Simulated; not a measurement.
# UBHLYP/def2-SVP (core potential) run of InSiH3OF (SMILES [F][In][O][SiH3])

What is the vertical doublet–quartet gap of InSiH3OF at UBHLYP/def2-SVP (core potential)? 

The results are computed with an electronic-structure code.

99 further runs of the same task are left out: 99 set aside as unsound or not needed. Runs told in other sessions of the task aren't counted.

**1. The structure to begin with**

InSiH3OF: 7 atoms, total charge 0, spin state doublet. As SMILES, `[F][In][O][SiH3]`. Geometry: relaxed at PBE0-D4/def2-TZVP. This is one conformer, not always the lowest.

Bond lengths: F1–In2 1.963 Å, In2–O3 1.987 Å, O3–Si4 1.637 Å, Si4–H5 1.488 Å, Si4–H6 1.490 Å, Si4–H7 1.490 Å. Angles: F1–In2–O3 115.7°, In2–O3–Si4 134.9°, O3–Si4–H5 108.3°, O3–Si4–H6 111.6°, O3–Si4–H7 111.5°, H5–Si4–H6 108.7°, H5–Si4–H7 108.7°, H6–Si4–H7 107.9°.

**2. The energy at UBHLYP/def2-SVP (core potential)**

run.yaml reads:

```yaml
crystal:
  periodic: [false, false, false]
  atoms:
    - {symbol: F, position_ang: [-0.133500, -2.447500, 1.820600]}
    - {symbol: In, position_ang: [-0.761200, -2.248400, -0.028200]}
    - {symbol: O, position_ang: [-0.475400, -0.461700, -0.849100]}
    - {symbol: Si, position_ang: [0.186800, 0.948700, -0.346200]}
    - {symbol: H, position_ang: [0.075900, 1.937000, -1.452700]}
    - {symbol: H, position_ang: [-0.518200, 1.488800, 0.850500]}
    - {symbol: H, position_ang: [1.625500, 0.783000, 0.005100]}
basis:
  gaussian: {orbitals: def2-SVP}
magnetization: {spin_polarized: true, initial_magnetization: 1}
hamiltonian: {xc: {name: BHLYP}}
output: {orbitals: {seedname: orbitals}}
accuracy: high
```

The run is started by

```bash
dft run run.yaml --threads 1 --pin off --max-ram 3480MiB --events-out events.jsonl --progress --plain --runs-dir runs
```

Output:

```text
Warning: RAYON_NUM_THREADS=1 ignored (pool sized by the plan → 1); use --threads N
Functional definition: BHLYP
  name "BHLYP"
  parameter a = 0.5
  exchange = (1 - a)*b88_x + a*exact_x
  correlation = lyp_c
1966 factors; integrals over basis functions are off by at most 6.7e-9 eV
mean field evaluation 1: about -17848.0701 eV, gradient 4.2e1 eV
mean field evaluation 2: about -17836.9297 eV, gradient 6.9e1 eV
mean field evaluation 4: about -17854.7458 eV, gradient 4.0e0 eV
mean field evaluation 8: about -17854.8782 eV, gradient 1.4e-1 eV
mean field evaluation 16: about -17854.8784 eV, gradient 4.4e-4 eV
mean field -17854.87840591 eV, -656.1546789460 hartree, gradient 7.8e-8 eV, S^2 0.754308; 0 other end points of the search recorded, 0 dependent functions left out
reference -17854.87843363 eV, -656.1546799645 hartree; 28, 27 occupied and 59, 60 virtual orbitals, 1966 factors
Total energy: -17854.87843363 eV, -656.1546799645 hartree
```

It took 8.4 s on 1 thread of Intel Xeon 6975P-C (Granite Rapids), shared host; peak memory 0.48 GiB.

**3. The quartet at the same level**

input.yaml reads:

```yaml
crystal:
  periodic: [false, false, false]
  atoms:
    - {symbol: F, position_ang: [-0.133500, -2.447500, 1.820600]}
    - {symbol: In, position_ang: [-0.761200, -2.248400, -0.028200]}
    - {symbol: O, position_ang: [-0.475400, -0.461700, -0.849100]}
    - {symbol: Si, position_ang: [0.186800, 0.948700, -0.346200]}
    - {symbol: H, position_ang: [0.075900, 1.937000, -1.452700]}
    - {symbol: H, position_ang: [-0.518200, 1.488800, 0.850500]}
    - {symbol: H, position_ang: [1.625500, 0.783000, 0.005100]}
basis:
  gaussian:
    orbitals: def2-SVP
magnetization:
  spin_polarized: true
  initial_magnetization: 3
hamiltonian:
  xc: {name: BHLYP}
accuracy: high
output: {orbitals: {seedname: orbitals}}
```

The run is started by

```bash
dft run input.yaml --threads 1 --pin off --max-ram 3480MiB --events-out events.jsonl --progress --plain --runs-dir runs
```

Output:

```text
Warning: RAYON_NUM_THREADS=1 ignored (pool sized by the plan → 1); use --threads N
Functional definition: BHLYP
  name "BHLYP"
  parameter a = 0.5
  exchange = (1 - a)*b88_x + a*exact_x
  correlation = lyp_c
1966 factors; integrals over basis functions are off by at most 6.7e-9 eV
mean field evaluation 1: about -17841.0918 eV, gradient 4.0e1 eV
mean field evaluation 2: about -17828.9064 eV, gradient 7.0e1 eV
mean field evaluation 4: about -17847.5773 eV, gradient 6.6e0 eV
mean field evaluation 8: about -17848.0003 eV, gradient 1.7e0 eV
mean field evaluation 16: about -17849.2845 eV, gradient 4.2e-1 eV
mean field evaluation 32: about -17849.2297 eV, gradient 3.0e-1 eV
mean field -17849.30203816 eV, -655.9497512108 hartree, gradient 2.7e-8 eV, S^2 3.761826; 4 other end points of the search recorded, 0 dependent functions left out
reference -17849.30206573 eV, -655.9497522243 hartree; 29, 26 occupied and 58, 61 virtual orbitals, 1966 factors
Total energy: -17849.30206573 eV, -655.9497522243 hartree
```

Run time: 15 s. Hardware: 1 thread of Intel Xeon 6975P-C (Granite Rapids), shared host; peak memory 0.51 GiB.

**4. Outcome**

Level: UBHLYP/def2-SVP (core potential).

```
                                        quantity          value
                           doublet: total energy  -656.15468 Eh
     doublet: HOMO energy (highest over α and β)       -8.35 eV
      doublet: LUMO energy (lowest over α and β)       -3.66 eV
                                   doublet: ⟨S²⟩          0.754
                           quartet: total energy  -655.94975 Eh
     quartet: HOMO energy (highest over α and β)       -3.79 eV
                                   quartet: ⟨S²⟩          3.762
vertical energy of the quartet above the doublet       5.576 eV
```

In words: At this shape the quartet lies 5.58 eV (129 kcal/mol) above the doublet.
